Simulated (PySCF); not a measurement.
# [(CN)2Mn(mu-C2O4)Mn(CN)2]: magnetic exchange

Aim: compute the magnetic exchange of [(CN)2Mn(mu-C2O4)Mn(CN)2].

Programs: PySCF 2.14.0, with routines of our own; each step states its level. All values are computed. Atoms count from 0.

### 1 The starting structure

16 atoms, charge 0, high-spin multiplicity 9; geometry from: idealised, bond lengths from ionic radii.

The system (extended bridge): [(CN)2Mn(mu-C2O4)Mn(CN)2]. The metals (Mn(III), Mn(III)) are 4.82 Å apart; the spin sites are atom 0 (4 unpaired) and atom 1 (4 unpaired).

### 2 Magnetic exchange: PBE0/def2-SVP in water

What the job is given:

```
{"job": {"kind": "bs", "xc": "PBE0", "basis": "def2-SVP", "grid": 1, "solvent": "water"}, "charge": 0, "high_spin_multiplicity": 9, "spin_sites": [[[0], 4], [[1], 4]]}
Mn    -2.411400     0.000000     0.000000
Mn     2.411400     0.000000     0.000000
C     -0.000000     0.775000     0.000000
C     -0.000000    -0.775000     0.000000
O     -1.115000     1.345000     0.000000
O     -1.115000    -1.345000     0.000000
O      1.115000     1.345000     0.000000
O      1.115000    -1.345000     0.000000
C     -3.766400    -1.395300     0.000000
N     -4.581600    -2.234600     0.000000
C     -3.766400     1.395300     0.000000
N     -4.581600     2.234600     0.000000
C      3.766400    -1.395300     0.000000
N      4.581600    -2.234600     0.000000
C      3.766400     1.395300     0.000000
N      4.581600     2.234600     0.000000
```

With the program's defaults for keys left out, this is: PBE0/def2-SVP high-spin and broken-symmetry single points, IEF-PCM water.

Command:

```
$ OMP_NUM_THREADS=1 python exch_run.py task.json out
```

One launch serves the whole session: the jobs run in the order shown.

Log:

```text
high-spin state, multiplicity 9
final grid: 87184 points
cycle   1  E = -3013.2244402449  dE =  3.579e+01  |g| = 7.287e+00  |ddm| = 6.907e+00
cycle   2  E = -2815.7942898867  dE =  1.974e+02  |g| = 1.106e+01  |ddm| = 3.265e+01
cycle   3  E = -3018.5312206303  dE = -2.027e+02  |g| = 6.694e+00  |ddm| = 3.265e+01
cycle   4  E = -3036.5093802746  dE = -1.798e+01  |g| = 5.141e+00  |ddm| = 4.437e+00
cycle   5  E = -3043.3295722902  dE = -6.820e+00  |g| = 2.803e+00  |ddm| = 4.575e+00
cycle   6  E = -3027.9506025658  dE =  1.538e+01  |g| = 6.350e+00  |ddm| = 5.315e+00
cycle   7  E = -3034.2055276951  dE = -6.255e+00  |g| = 5.621e+00  |ddm| = 1.847e+00
cycle   8  E = -3034.2793992298  dE = -7.387e-02  |g| = 5.608e+00  |ddm| = 6.124e-02
cycle   9  E = -3035.0453407441  dE = -7.659e-01  |g| = 5.501e+00  |ddm| = 3.390e-01
cycle  10  E = -3036.1812973870  dE = -1.136e+00  |g| = 5.382e+00  |ddm| = 1.436e+00
[... 4 cycles left out ...]
cycle  15  E = -3048.4665248907  dE = -7.596e-04  |g| = 2.298e-02  |ddm| = 5.855e-02
cycle  16  E = -3048.4668515237  dE = -3.266e-04  |g| = 9.387e-03  |ddm| = 2.703e-02
cycle  17  E = -3048.4669310004  dE = -7.948e-05  |g| = 5.167e-03  |ddm| = 1.508e-02
cycle  18  E = -3048.4669575837  dE = -2.658e-05  |g| = 2.126e-03  |ddm| = 9.741e-03
cycle  19  E = -3048.4669618226  dE = -4.239e-06  |g| = 6.740e-04  |ddm| = 3.958e-03
cycle  20  E = -3048.4669623112  dE = -4.886e-07  |g| = 1.794e-04  |ddm| = 1.245e-03
cycle  21  E = -3048.4669624033  dE = -9.209e-08  |g| = 1.141e-04  |ddm| = 5.040e-04
cycle  22  E = -3048.4669624315  dE = -2.821e-08  |g| = 1.155e-04  |ddm| = 3.034e-04
cycle  23  E = -3048.4669624446  dE = -1.312e-08  |g| = 5.824e-05  |ddm| = 1.896e-04
cycle  24  E = -3048.4669624502  dE = -5.582e-09  |g| = 2.660e-05  |ddm| = 1.494e-04
converged SCF energy = -3048.4669624502

broken-symmetry state, M_S = 0, start: spins of the second site flipped
final grid: 87184 points
cycle   1  E = -3048.4637899947  dE = -1.141e-02  |g| = 2.940e-02  |ddm| = 2.423e-01
cycle   2  E = -3048.4657446236  dE = -1.955e-03  |g| = 3.153e-02  |ddm| = 8.626e-02
cycle   3  E = -3048.4663718246  dE = -6.272e-04  |g| = 2.038e-02  |ddm| = 4.431e-02
cycle   4  E = -3048.4671341867  dE = -7.624e-04  |g| = 9.800e-03  |ddm| = 6.657e-02
cycle   5  E = -3048.4671915025  dE = -5.732e-05  |g| = 5.007e-03  |ddm| = 1.143e-02
cycle   6  E = -3048.4672230428  dE = -3.154e-05  |g| = 1.630e-03  |ddm| = 8.799e-03
cycle   7  E = -3048.4672309930  dE = -7.950e-06  |g| = 1.082e-03  |ddm| = 4.931e-03
cycle   8  E = -3048.4672342122  dE = -3.219e-06  |g| = 2.993e-04  |ddm| = 4.321e-03
cycle   9  E = -3048.4672343351  dE = -1.229e-07  |g| = 1.917e-04  |ddm| = 7.538e-04
cycle  10  E = -3048.4672343599  dE = -2.480e-08  |g| = 8.532e-05  |ddm| = 3.234e-04
cycle  11  E = -3048.4672343632  dE = -3.305e-09  |g| = 4.048e-05  |ddm| = 1.120e-04
converged SCF energy = -3048.4672343632

<S^2> high spin = 20.1313, broken symmetry = 4.1281
E(HS) - E(BS) = 59.68 cm-1
J_noodleman = -3.73 cm-1
J_unprojected = -2.98 cm-1
J_yamaguchi = -3.73 cm-1
```

Wall time 3.5 min (1 thread of Intel Xeon Platinum 8259CL at 2.50GHz, shared host); peak memory 1.3 GiB.

In short:

```csv
quantity,value
J (Yamaguchi),-4 cm⁻¹
"low less high spin, projected",-0.2 kcal/mol
```

Mulliken spin populations of the high-spin state:

Mn0 4.16; Mn1 4.16; C2 0.01; C3 0.01; O4 0.00; O5 0.00; O6 0.00; O7 0.00; C8 -0.24; N9 0.16; C10 -0.24; N11 0.16; C12 -0.24; N13 0.16; C14 -0.24; N15 0.16

### 3 Magnetic exchange: CASSCF and SC-NEVPT2/def2-SVP (8,8) in water

Settings changed since step 2:

```diff
@@ -1,2 +1,2 @@
-{"job": {"kind": "bs", "xc": "PBE0", "basis": "def2-SVP", "grid": 1, "solvent": "water"}, "charge": 0, "high_spin_multiplicity": 9, "spin_sites": [[[0], 4], [[1], 4]]}
+{"job": {"kind": "cas", "xc": "PBE0", "basis": "def2-SVP", "grid": 1, "active": "magnetic", "zfs": false, "npt": 2, "solvent": "water"}, "charge": 0, "high_spin_multiplicity": 9, "spin_sites": [[[0], 4], [[1], 4]]}
 Mn    -2.411400     0.000000     0.000000
```

With the program's defaults for keys left out, this is: CASSCF and SC-NEVPT2/def2-SVP spin states, IEF-PCM water.

Log:

```text
start orbitals: natural orbitals of the high-spin PBE0 determinant (converged)
active space: 8 electrons in 8 orbitals, 69 closed; orbitals optimised for multiplicities 9 7 5 3 1
macro   0  E = -3043.0444305041  dE =  0.000e+00  |g| = 1.303e+00
macro   1  E = -3043.1790450319  dE = -1.346e-01  |g| = 4.790e-01
macro   2  E = -3043.2017459258  dE = -2.270e-02  |g| = 3.422e-01
macro   3  E = -3043.2065930490  dE = -4.847e-03  |g| = 7.397e-02
macro   4  E = -3043.2069143737  dE = -3.213e-04  |g| = 3.881e-02
macro   5  E = -3043.2070036997  dE = -8.933e-05  |g| = 1.448e-02
macro   6  E = -3043.2070159150  dE = -1.222e-05  |g| = 3.734e-03
macro   7  E = -3043.2070183979  dE = -2.483e-06  |g| = 2.172e-03
macro   8  E = -3043.2070191832  dE = -7.853e-07  |g| = 9.900e-04
macro   9  E = -3043.2070193517  dE = -1.685e-07  |g| = 4.228e-04
macro  10  E = -3043.2070193978  dE = -4.603e-08  |g| = 1.518e-04
CASSCF converged, mean energy = -3043.2070193978
2S+1 = 9  root 0  E(CAS) = -3043.20699371  E(NEVPT2) = -3045.82942438  occupations 1.000 1.000 1.000 1.000 1.000 1.000 1.000 1.000
2S+1 = 7  root 0  E(CAS) = -3043.20701083  E(NEVPT2) = -3045.82946003  occupations 1.004 1.004 1.002 1.000 1.000 0.998 0.996 0.996
2S+1 = 5  root 0  E(CAS) = -3043.20702368  occupations 1.008 1.007 1.003 1.000 1.000 0.997 0.993 0.992
2S+1 = 3  root 0  E(CAS) = -3043.20703224  occupations 1.010 1.009 1.004 1.001 0.999 0.996 0.991 0.990
2S+1 = 1  root 0  E(CAS) = -3043.20703652  occupations 1.011 1.010 1.005 1.001 0.999 0.995 0.990 0.989
```

It took 84 s on 1 thread of Intel Xeon Platinum 8259CL at 2.50GHz, shared host; peak memory 1.2 GiB.

The solvent's field is frozen at that of the high-spin determinant; only differences between these total energies have meaning.

From this job:

```
          quantity    value
        J (CASSCF)   0 cm⁻¹
        J (NEVPT2)  -1 cm⁻¹
diradical index y0     1.00
```

### 4 Magnetic exchange: PBE/def2-SVP in water

Settings changed since step 3:

```diff
@@ -1,2 +1,2 @@
-{"job": {"kind": "cas", "xc": "PBE0", "basis": "def2-SVP", "grid": 1, "active": "magnetic", "zfs": false, "npt": 2, "solvent": "water"}, "charge": 0, "high_spin_multiplicity": 9, "spin_sites": [[[0], 4], [[1], 4]]}
+{"job": {"kind": "bs", "xc": "PBE", "basis": "def2-SVP", "grid": 1, "solvent": "water"}, "charge": 0, "high_spin_multiplicity": 9, "spin_sites": [[[0], 4], [[1], 4]]}
 Mn    -2.411400     0.000000     0.000000
```

Level: PBE/def2-SVP high-spin and broken-symmetry single points, IEF-PCM water.

Log:

```text
high-spin state, multiplicity 9
final grid: 87184 points
cycle   1  E = -3048.4420863947  dE =  1.363e-02  |g| = 2.865e-01  |ddm| = 4.930e-01
cycle   2  E = -3047.9438879041  dE =  4.982e-01  |g| = 1.073e+00  |ddm| = 1.154e+00
cycle   3  E = -3048.4759060986  dE = -5.320e-01  |g| = 8.145e-02  |ddm| = 9.192e-01
cycle   4  E = -3048.4765600649  dE = -6.540e-04  |g| = 6.733e-02  |ddm| = 9.619e-02
cycle   5  E = -3048.4784005593  dE = -1.840e-03  |g| = 2.112e-02  |ddm| = 5.598e-02
cycle   6  E = -3048.4785926499  dE = -1.921e-04  |g| = 4.716e-03  |ddm| = 1.684e-02
cycle   7  E = -3048.4786021327  dE = -9.483e-06  |g| = 1.262e-03  |ddm| = 5.569e-03
cycle   8  E = -3048.4786030412  dE = -9.085e-07  |g| = 3.690e-04  |ddm| = 1.750e-03
cycle   9  E = -3048.4786031824  dE = -1.412e-07  |g| = 1.944e-04  |ddm| = 7.035e-04
cycle  10  E = -3048.4786032203  dE = -3.794e-08  |g| = 8.538e-05  |ddm| = 3.849e-04
cycle  11  E = -3048.4786032110  dE =  9.336e-09  |g| = 1.728e-04  |ddm| = 1.957e-04
cycle  12  E = -3048.4786032253  dE = -1.426e-08  |g| = 1.373e-05  |ddm| = 1.473e-04
cycle  13  E = -3048.4786032253  dE = -8.367e-11  |g| = 8.821e-06  |ddm| = 2.134e-05
converged SCF energy = -3048.4786032253

broken-symmetry state, M_S = 0, start: spins of the second site flipped
final grid: 87184 points
cycle   1  E = -3048.4782491453  dE = -9.579e-03  |g| = 3.493e-02  |ddm| = 2.908e-01
cycle   2  E = -3048.4697142225  dE =  8.535e-03  |g| = 1.450e-01  |ddm| = 1.432e-01
cycle   3  E = -3048.4792550535  dE = -9.541e-03  |g| = 1.042e-02  |ddm| = 1.163e-01
cycle   4  E = -3048.4792075615  dE =  4.749e-05  |g| = 1.746e-02  |ddm| = 2.009e-02
cycle   5  E = -3048.4793576115  dE = -1.501e-04  |g| = 3.621e-03  |ddm| = 1.605e-02
cycle   6  E = -3048.4793633277  dE = -5.716e-06  |g| = 1.663e-03  |ddm| = 3.888e-03
cycle   7  E = -3048.4793652111  dE = -1.883e-06  |g| = 7.708e-04  |ddm| = 2.525e-03
cycle   8  E = -3048.4793655734  dE = -3.624e-07  |g| = 3.904e-04  |ddm| = 1.243e-03
cycle   9  E = -3048.4793656676  dE = -9.414e-08  |g| = 7.343e-05  |ddm| = 5.128e-04
cycle  10  E = -3048.4793656556  dE =  1.196e-08  |g| = 1.785e-04  |ddm| = 1.948e-04
cycle  11  E = -3048.4793656676  dE = -1.203e-08  |g| = 7.931e-05  |ddm| = 1.779e-04
cycle  12  E = -3048.4793656705  dE = -2.829e-09  |g| = 1.100e-05  |ddm| = 6.953e-05
converged SCF energy = -3048.4793656705

<S^2> high spin = 20.0771, broken symmetry = 4.0600
E(HS) - E(BS) = 167.34 cm-1
J_noodleman = -10.46 cm-1
J_unprojected = -8.37 cm-1
J_yamaguchi = -10.45 cm-1
```

Run time: 60 s. Hardware: 1 thread of Intel Xeon Platinum 8259CL at 2.50GHz, shared host; peak memory 1.3 GiB.

Key values:

```csv
quantity,value
J (Yamaguchi),-10 cm⁻¹
"low less high spin, projected",-0.6 kcal/mol
```

### 5 Magnetic exchange: PBE0/def2-SVP in water, other SCF options

Settings changed since step 4:

```diff
@@ -1,2 +1,2 @@
-{"job": {"kind": "bs", "xc": "PBE", "basis": "def2-SVP", "grid": 1, "solvent": "water"}, "charge": 0, "high_spin_multiplicity": 9, "spin_sites": [[[0], 4], [[1], 4]]}
+{"job": {"kind": "bs", "xc": "PBE0", "basis": "def2-SVP", "grid": 1, "solvent": "water", "scf": {"conv": 0.001, "max_cycle": 85}}, "charge": 0, "high_spin_multiplicity": 9, "spin_sites": [[[0], 4], [[1], 4]]}
 Mn    -2.411400     0.000000     0.000000
```

Level: PBE0/def2-SVP high-spin and broken-symmetry single points, IEF-PCM water.

Log, shortened:

```text
high-spin state, multiplicity 9
final grid: 87184 points
cycle   1  E = -3030.5560495439  dE =  1.730e+01  |g| = 4.300e+00  |ddm| = 6.948e+00
cycle   2  E = -2955.5228872631  dE =  7.503e+01  |g| = 9.752e+00  |ddm| = 2.221e+01
cycle   3  E = -3021.8881910472  dE = -6.637e+01  |g| = 6.550e+00  |ddm| = 1.829e+01
cycle   4  E = -3027.5464352032  dE = -5.658e+00  |g| = 6.160e+00  |ddm| = 3.645e+00
cycle   5  E = -3034.5741638272  dE = -7.028e+00  |g| = 5.521e+00  |ddm| = 2.484e+00
cycle   6  E = -3033.1549164464  dE =  1.419e+00  |g| = 5.633e+00  |ddm| = 1.516e+00
cycle   7  E = -3033.4896438647  dE = -3.347e-01  |g| = 5.582e+00  |ddm| = 1.046e-01
cycle   8  E = -3032.6886950107  dE =  8.009e-01  |g| = 5.692e+00  |ddm| = 5.305e-01
cycle   9  E = -3032.9154671918  dE = -2.268e-01  |g| = 5.664e+00  |ddm| = 1.002e-01
cycle  10  E = -2929.3476192169  dE =  1.036e+02  |g| = 1.190e+01  |ddm| = 3.337e+01
[... 31 cycles left out ...]
cycle  42  E = -3045.5059457270  dE = -2.127e-01  |g| = 2.414e+00  |ddm| = 2.834e+00
cycle  43  E = -3035.6924274084  dE =  9.814e+00  |g| = 4.772e+00  |ddm| = 3.555e+00
cycle  44  E = -3047.7552984947  dE = -1.206e+01  |g| = 1.042e+00  |ddm| = 3.110e+00
cycle  45  E = -3048.2205849072  dE = -4.653e-01  |g| = 7.236e-01  |ddm| = 1.419e+00
cycle  46  E = -3048.4072411839  dE = -1.867e-01  |g| = 3.270e-01  |ddm| = 5.753e-01
cycle  47  E = -3048.4449305798  dE = -3.769e-02  |g| = 2.042e-01  |ddm| = 2.711e-01
cycle  48  E = -3048.4621876742  dE = -1.726e-02  |g| = 9.041e-02  |ddm| = 1.627e-01
cycle  49  E = -3048.4656531458  dE = -3.465e-03  |g| = 4.816e-02  |ddm| = 1.044e-01
cycle  50  E = -3048.4667423529  dE = -1.089e-03  |g| = 1.805e-02  |ddm| = 4.637e-02
cycle  51  E = -3048.4668954526  dE = -1.531e-04  |g| = 6.039e-03  |ddm| = 1.643e-02
converged SCF energy = -3048.4668954526

broken-symmetry state, M_S = 0, start: spins of the second site flipped
final grid: 87184 points
cycle   1  E = -3048.4638325115  dE = -1.141e-02  |g| = 2.742e-02  |ddm| = 2.410e-01
cycle   2  E = -3048.4660170220  dE = -2.185e-03  |g| = 2.031e-02  |ddm| = 8.089e-02
cycle   3  E = -3048.4665148280  dE = -4.978e-04  |g| = 2.359e-02  |ddm| = 4.296e-02
converged SCF energy = -3048.4665148280

<S^2> high spin = 20.1156, broken symmetry = 4.0817
E(HS) - E(BS) = -83.54 cm-1
J_noodleman = 5.22 cm-1
J_unprojected = 4.18 cm-1
J_yamaguchi = 5.21 cm-1
```

It took 4.7 min on 1 thread of Intel Xeon Platinum 8259CL at 2.50GHz, shared host; peak memory 1.4 GiB.

What is wrong: the input is at fault (SCF threshold too loose), so its values are no properties of the molecule.

### 6 Spin gaps side by side

J for H = −2J S1·S2; the gap is low spin less high spin (projected; unprojected where the broken-symmetry state collapsed; or NEVPT2):

```csv
step,level,geometry,J (cm⁻¹),gap (kcal/mol),time
2,PBE0/def2-SVP in water,one,-4,-0.2,3.5 min
3,"CASSCF and SC-NEVPT2/def2-SVP (8,8) in water",one,-1,–,84 s
4,PBE/def2-SVP in water,one,-10,-0.6,60 s
```

CASSCF times leave out a start SCF that an earlier step had already made.

### 7 Outcome

| quantity | value |
| --- | --- |
| J (Yamaguchi) (step 2, PBE0/def2-SVP in water) | -4 cm⁻¹ |
| low less high spin, projected (step 2, PBE0/def2-SVP in water) | -0.2 kcal/mol |
| J | -10 (PBE/def2-SVP in water) to -1 cm⁻¹ (CASSCF and SC-NEVPT2/def2-SVP (8,8) in water) |
| runs | 0 failed, 1 ended on unsound input |

**Reading.** The levels with a meaningful J put the low-spin state lower (antiferromagnetic coupling), from -10 to -1 cm⁻¹.
